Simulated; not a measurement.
This script for vertical spin-state energies of CH₃FOSSe, SMILES OC(F)(S)[SeH] with the Python package of the program (0.2.0) holds a mistake.

The script reads `ch3fosse.xyz`:
```text
8

O     0.23380    0.47180    1.11500
C    -0.19640   -0.00050   -0.14450
F    -1.58600    0.18000   -0.32480
S     0.76010    0.88510   -1.48250
Se    0.21280   -1.91050   -0.25780
H     1.15790    0.36200    1.19680
H     0.17350    2.12630   -1.11410
H    -1.48583   -4.80728    2.12925
```

The script, `ch3fosse.py`:
```python
# -*- coding: utf-8 -*-
"""Vertical spin-state energies of CH3FOSSe."""

import dft as az


def main():
    molecule = az.Crystal.molecule_from_extxyz("ch3fosse.xyz")

    model = molecule.calculation().basis(gaussian="6-31G*").correlation("MP2")
    found = {}
    for unpaired in [0, 2]:
        data = model.spin("collinear", total=unpaired).run(threads=1, backend="cpu").report
        s = unpaired / 2
        found[unpaired] = data["free_energy_ev"]
        print(f"2S+1 = {unpaired + 1}: E = {found[unpaired]:.5f} eV, <S^2> = {abs(data['mean_field']['state']['spin_squared']):.3f} (pure state {s * (s + 1):.2f})")
    lowest = min(found, key=found.get)
    for unpaired, e in found.items():
        print(f"multiplicity {unpaired + 1}: {(e - found[lowest]):.3f} eV above the lowest")


if __name__ == "__main__":
    main()
```

Running `python ch3fosse.py` prints:
```text
2S+1 = 1: E = -81951.81435 eV, <S^2> = 1.009 (pure state 0.00)
2S+1 = 3: E = -81951.81341 eV, <S^2> = 2.009 (pure state 2.00)
multiplicity 1: 0.000 eV above the lowest
multiplicity 3: 0.001 eV above the lowest
```

No error stopped it. What is wrong with the input all the same?

The fault: one atom is pulled far from the rest. Mended:

```diff
--- ch3fosse.xyz
+++ ch3fosse.xyz
@@ -10 +10 @@
-H    -1.48583   -4.80728    2.12925
+H    -0.66360   -2.17140    0.95620
```

The mended script runs so:

```console
$ python ch3fosse.py
2S+1 = 1: E = -81954.82989 eV, <S^2> = 0.000 (pure state 0.00)
2S+1 = 3: E = -81950.25502 eV, <S^2> = 2.023 (pure state 2.00)
multiplicity 1: 0.000 eV above the lowest
multiplicity 3: 4.575 eV above the lowest
```

Reading the output:
- Total energies depend on the basis set; only differences at equal settings carry meaning.
- The geometry is a force-field or estimated start, not a minimum of this method, and the basis set is short of its limit. All parts are taken at fixed geometry, without zero-point energy.
- S² is that of the Hartree-Fock reference.
- Timing: 15 s on 1 thread of Arm Neoverse V2, on a shared host, peak memory 0.4 GiB.
